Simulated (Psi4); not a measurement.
# M06-2X/def2-SVP (core potential) run of WCl4O (SMILES O=[W](Cl)(Cl)(Cl)Cl)

Aim: the energy change on altering one bond length of WCl4O at M06-2X/def2-SVP (core potential), from 2 runs. Input form: a QCSchema input.

Program for the calculation: Psi4 1.11.

## (1) The system as given

WCl4O has 6 atoms, charge 0, and is taken as a singlet. As SMILES, `O=[W](Cl)(Cl)(Cl)Cl`. The coordinates come from a PBE0-D4/def2-TZVP relaxation.

Bond lengths: O1–W2 1.668 Å, W2–Cl3 2.287 Å, W2–Cl4 2.287 Å, W2–Cl5 2.287 Å, W2–Cl6 2.287 Å. Angles: O1–W2–Cl3 104.0°, O1–W2–Cl4 103.9°, O1–W2–Cl5 103.9°, O1–W2–Cl6 103.9°, Cl3–W2–Cl4 152.1°, Cl3–W2–Cl5 86.7°, Cl3–W2–Cl6 86.7°, Cl4–W2–Cl5 86.7°, Cl4–W2–Cl6 86.7°, Cl5–W2–Cl6 152.1°.

## (2) Energy and gradient at M06-2X/def2-SVP (core potential)

File cl4ow.json:

```json
{
  "schema_name": "qcschema_input",
  "schema_version": 1,
  "molecule": {
    "schema_name": "qcschema_molecule",
    "schema_version": 2,
    "symbols": ["O", "W", "Cl", "Cl", "Cl", "Cl"],
    "geometry": [-0.01899175, -3.301635, 0.35245282, -0.00096376, -0.16831791, 0.0179713, 3.61935465, 1.07321326, 2.02633443, -3.6093958, 0.66234901, -2.21160318, 2.13384095, 0.47139218, -3.68543837, -2.12386319, 1.26301735, 3.50028301],
    "molecular_charge": 0,
    "molecular_multiplicity": 1,
    "fix_symmetry": "c1"
  },
  "driver": "gradient",
  "model": {
    "method": "m06-2x",
    "basis": "def2-SVP"
  },
  "keywords": {
    "puream": true,
    "e_convergence": 1e-09,
    "d_convergence": 1e-08,
    "scf_type": "pk",
    "dft_radial_points": 99,
    "dft_spherical_points": 590,
    "scf_properties": ["WIBERG_LOWDIN_INDICES", "QUADRUPOLE", "MAYER_INDICES"]
  }
}
```

Command:

```sh
$ psi4 --qcschema cl4ow.json -n 1 --memory 2200MB
```

stdout:

```text
[...]
    !!!  WARNING: ECP capability is in beta. Please check occupations closely.  !!!
[...]
  Running in c1 symmetry.
[...]
  Nuclear repulsion =  611.276188651592065
[...]
  Multiplicity = 1
[...]
  Nalpha       = 45
  Nbeta        = 45
[...]
    Number of basis functions: 118
[...]
   @RKS iter   1: -1981.87271181351116   -9.37614e-02   9.53059e-03 ADIIS/DIIS
[...]
   @RKS iter  15: -1982.49632013797827   -5.68434e-12   8.01025e-09 DIIS
[...]
    Orbital Energies [Eh]
    ---------------------
    Doubly Occupied:
       1A   -102.668298     2A   -102.668282     3A   -102.668269
       4A   -102.668261     5A    -19.746724     6A     -9.838993
       7A     -9.838982     8A     -9.838975     9A     -9.838974
      10A     -7.563655    11A     -7.563637    12A     -7.563629
      13A     -7.563624    14A     -7.560206    15A     -7.560204
      16A     -7.560202    17A     -7.560198    18A     -7.560195
      19A     -7.560194    20A     -7.560187    21A     -7.560184
      22A     -3.302019    23A     -1.929522    24A     -1.903760
      25A     -1.903760    26A     -1.102746    27A     -0.961387
      28A     -0.937708    29A     -0.930730    30A     -0.930721
      31A     -0.561946    32A     -0.555902    33A     -0.555900
      34A     -0.534656    35A     -0.526261    36A     -0.507814
[...]
  @RKS Final Energy: -1982.49632013797827
   => Energetics <=
    Nuclear Repulsion Energy =            611.2761886515920651
    One-Electron Energy =               -3974.9363951182831443
    Two-Electron Energy =                1442.5139090214988755
    DFT Exchange-Correlation Energy =     -61.3500226927859416
    Empirical Dispersion Energy =           0.0000000000000000
    VV10 Nonlocal Energy =                  0.0000000000000000
    Total Energy =                      -1982.4963201379782731
[...]
 Multipole Moments:
 ------------------------------------------------------------------------------------
     Multipole            Electronic (a.u.)      Nuclear  (a.u.)        Total (a.u.)
 ------------------------------------------------------------------------------------
 L = 1.  Multiply by 2.5417464519 to convert [e a0] to [Debye]
 Dipole X            :         -0.1151325            0.1162615            0.0011290
 Dipole Y            :        -20.0795240           20.2699372            0.1904132
 Dipole Z            :          2.1436335           -2.1639560           -0.0203225
 Magnitude           :                                                    0.1914979
 L = 2.  Multiply by 1.3450342976 to convert [e a0^2] to [Debye ang]
 Quadrupole XX       :       -659.1975116          598.2588632          -60.9386485
 Quadrupole XY       :          2.6433301           -2.6381574            0.0051727
[...]
  -Total Gradient:
     Atom            X                  Y                   Z
    ------   -----------------  -----------------  -----------------
       1       -0.000071648205    -0.012389164113     0.001321561449
       2        0.000115090790     0.019439741644    -0.002073544637
       3       -0.005661988268    -0.002999038064    -0.003014451192
       4        0.005628118268    -0.002359250944     0.003585309335
       5       -0.003330199610    -0.002062210010     0.005897086470
       6        0.003299496465    -0.003297631039    -0.005324422607
[...]
```

The result, in JSON:

```text
{
 "driver": "gradient",
 "model": {
  "method": "m06-2x",
  "basis": "def2-SVP"
 },
 "success": true,
 "return_result": [-7.164820455420246e-05, -0.012389164112516199, 0.0013215614494150076, 0.00011509078974653389, 0.019439741643990205, -0.0020735446366077857, -0.005661988268245863, -0.0029990380635483045, -0.003014451191789641, 0.005628118268050986, -0.002359250943937026, 0.003585309334748106, -0.0033301996103320616, -0.0020622100098800274, 0.005897086470387142, 0.0032994964651493555, -0.003297631039034323, -0.005324422607032697],
 "properties": {
  "calcinfo_nbasis": 118,
  "calcinfo_nmo": 118,
  "calcinfo_nalpha": 45,
  "calcinfo_nbeta": 45,
  "calcinfo_natom": 6,
  "nuclear_repulsion_energy": 611.2761886515921,
  "return_energy": -1982.4963201379783,
  "return_gradient": [-7.164820455420246e-05, -0.012389164112516199, 0.0013215614494150076, 0.00011509078974653389, 0.019439741643990205, -0.0020735446366077857, -0.005661988268245863, -0.0029990380635483045, -0.003014451191789641, 0.005628118268050986, -0.002359250943937026, 0.003585309334748106, -0.0033301996103320616, -0.0020622100098800274, 0.005897086470387142, 0.0032994964651493555, -0.003297631039034323, -0.005324422607032697],
  "scf_one_electron_energy": -3974.936395118283,
  "scf_two_electron_energy": 1442.5139090214989,
  "scf_xc_energy": -61.35002269278594,
  "scf_dipole_moment": [0.001129007220393774, 0.19041319469781115, -0.02032249709363665],
  "scf_total_energy": -1982.4963201379783,
  "scf_total_gradient": [-7.164820455420246e-05, -0.012389164112516199, 0.0013215614494150076, 0.00011509078974653389, 0.019439741643990205, -0.0020735446366077857, -0.005661988268245863, -0.0029990380635483045, -0.003014451191789641, 0.005628118268050986, -0.002359250943937026, 0.003585309334748106, -0.0033301996103320616, -0.0020622100098800274, 0.005897086470387142, 0.0032994964651493555, -0.003297631039034323, -0.005324422607032697],
  "scf_iterations": 15
 }
}
```

It took 88 s on 1 thread of Intel Xeon Platinum 8259CL at 2.50GHz (Skylake/Cascade Lake), shared host; peak memory 0.69 GiB.

## (3) The distorted shape, same level

File job.json:

```json
{
  "schema_name": "qcschema_input",
  "schema_version": 1,
  "molecule": {
    "schema_name": "qcschema_molecule",
    "schema_version": 2,
    "symbols": ["O", "W", "Cl", "Cl", "Cl", "Cl"],
    "geometry": [-0.02169595, -3.77171382, 0.4026345, -0.00096376, -0.16831791, 0.0179713, 3.61935465, 1.07321326, 2.02633443, -3.6093958, 0.66234901, -2.21160318, 2.13384095, 0.47139218, -3.68543837, -2.12386319, 1.26301735, 3.50028301],
    "molecular_charge": 0,
    "molecular_multiplicity": 1,
    "fix_symmetry": "c1"
  },
  "driver": "gradient",
  "model": {
    "method": "m06-2x",
    "basis": "def2-SVP"
  },
  "keywords": {
    "puream": true,
    "e_convergence": 1e-09,
    "d_convergence": 1e-08,
    "scf_type": "pk",
    "dft_radial_points": 99,
    "dft_spherical_points": 590,
    "scf_properties": ["LOWDIN_CHARGES", "DIPOLE", "MULLIKEN_CHARGES"]
  }
}
```

Command:

```sh
$ psi4 --qcschema job.json -n 1 --memory 2200MB
```

stdout, shortened:

```text
[...]
  Running in c1 symmetry.
[...]
  Nuclear repulsion =  601.623362095466405
[...]
  Multiplicity = 1
[...]
  Nalpha       = 45
  Nbeta        = 45
[...]
    Number of basis functions: 118
[...]
   @RKS iter   1: -1981.60790948546287   -4.78021e-02   1.05983e-02 DIIS/ADIIS
[...]
   @RKS iter  17: -1982.44191749143829   -3.86535e-12   5.11154e-09 DIIS
[...]
  @RKS Final Energy: -1982.44191749143829
   => Energetics <=
    Nuclear Repulsion Energy =            601.6233620954664048
    One-Electron Energy =               -3955.4997120390753480
    Two-Electron Energy =                1432.7181139082283607
    DFT Exchange-Correlation Energy =     -61.2836814560576855
    Empirical Dispersion Energy =           0.0000000000000000
    VV10 Nonlocal Energy =                  0.0000000000000000
    Total Energy =                      -1982.4419174914382893
[...]
 Multipole Moments:
 ------------------------------------------------------------------------------------
     Multipole            Electronic (a.u.)      Nuclear  (a.u.)        Total (a.u.)
 ------------------------------------------------------------------------------------
 L = 1.  Multiply by 2.5417464519 to convert [e a0] to [Debye]
 Dipole X            :         -0.1018862            0.1060834            0.0041972
 Dipole Y            :        -17.7767023           18.5006428            0.7239405
 Dipole Z            :          1.8978028           -1.9750809           -0.0772781
 Magnitude           :                                                    0.7280655
[...]
  Mulliken Charges: (a.u.)
   Center  Symbol    Alpha    Beta     Spin     Total
       1     O     4.16790  4.16790  0.00000 -0.33580
       2     W     6.46613  6.46613  0.00000  1.06774
       3    CL     8.59148  8.59148  0.00000 -0.18297
[...]
  -Total Gradient:
     Atom            X                  Y                   Z
    ------   -----------------  -----------------  -----------------
       1       -0.001011693141    -0.175792193794     0.018765183097
       2        0.001066115996     0.184760686324    -0.019721866662
       3       -0.000171904272    -0.002648388167     0.000199654179
       4        0.000138552656    -0.002632507694     0.000362999356
       5       -0.000097120351    -0.002624657834     0.000436352450
       6        0.000066849717    -0.002657932467     0.000128001449
[...]
```

The result, in JSON:

```text
{
 "driver": "gradient",
 "model": {
  "method": "m06-2x",
  "basis": "def2-SVP"
 },
 "success": true,
 "return_result": [-0.0010116931406762284, -0.17579219379419406, 0.018765183096706505, 0.0010661159955326857, 0.18476068632403198, -0.01972186666224331, -0.00017190427226809746, -0.0026483881667733154, 0.00019965417941428948, 0.000138552656093055, -0.002632507693760472, 0.00036299935618593765, -9.712035098111138e-05, -0.002624657834160611, 0.0004363524500958088, 6.684971726489408e-05, -0.002657932466502401, 0.00012800144881232323],
 "properties": {
  "calcinfo_nbasis": 118,
  "calcinfo_nmo": 118,
  "calcinfo_nalpha": 45,
  "calcinfo_nbeta": 45,
  "calcinfo_natom": 6,
  "nuclear_repulsion_energy": 601.6233620954664,
  "return_energy": -1982.4419174914383,
  "return_gradient": [-0.0010116931406762284, -0.17579219379419406, 0.018765183096706505, 0.0010661159955326857, 0.18476068632403198, -0.01972186666224331, -0.00017190427226809746, -0.0026483881667733154, 0.00019965417941428948, 0.000138552656093055, -0.002632507693760472, 0.00036299935618593765, -9.712035098111138e-05, -0.002624657834160611, 0.0004363524500958088, 6.684971726489408e-05, -0.002657932466502401, 0.00012800144881232323],
  "scf_one_electron_energy": -3955.4997120390753,
  "scf_two_electron_energy": 1432.7181139082284,
  "scf_xc_energy": -61.283681456057685,
  "scf_dipole_moment": [0.004197181894117108, 0.7239404993180543, -0.07727813687186735],
  "scf_total_energy": -1982.4419174914383,
  "scf_total_gradient": [-0.0010116931406762284, -0.17579219379419406, 0.018765183096706505, 0.0010661159955326857, 0.18476068632403198, -0.01972186666224331, -0.00017190427226809746, -0.0026483881667733154, 0.00019965417941428948, 0.000138552656093055, -0.002632507693760472, 0.00036299935618593765, -9.712035098111138e-05, -0.002624657834160611, 0.0004363524500958088, 6.684971726489408e-05, -0.002657932466502401, 0.00012800144881232323],
  "scf_iterations": 17
 }
}
```

Wall time 95 s (1 thread of Intel Xeon Platinum 8259CL at 2.50GHz (Skylake/Cascade Lake), shared host); peak memory 0.69 GiB.

## (4) Outcome

At M06-2X/def2-SVP (core potential):

| quantity | value |
| --- | --- |
| first shape: total energy | -1982.49632 Eh |
| first shape: dipole moment | 0.49 D |
| first shape: HOMO energy | -10.30 eV |
| first shape: LUMO energy | -4.17 eV |
| first shape: HOMO–LUMO gap | 6.13 eV |
| distorted shape: total energy | -1982.44192 Eh |
| distorted shape: dipole moment | 1.85 D |
| distorted shape: HOMO energy | -10.53 eV |
| distorted shape: LUMO energy | -4.37 eV |
| distorted shape: HOMO–LUMO gap | 6.15 eV |
| distorted shape: largest force on an atom | 9.555 eV/Å |
| energy change with the O1–W2 bond stretched from 1.668 to 1.918 Å | 1.480 eV |

**Reading.** With the O1–W2 bond stretched from 1.668 to 1.918 Å the energy rises by 1.48 eV (143 kJ/mol). The first shape isn't relaxed at this level, so the change isn't measured from a minimum.
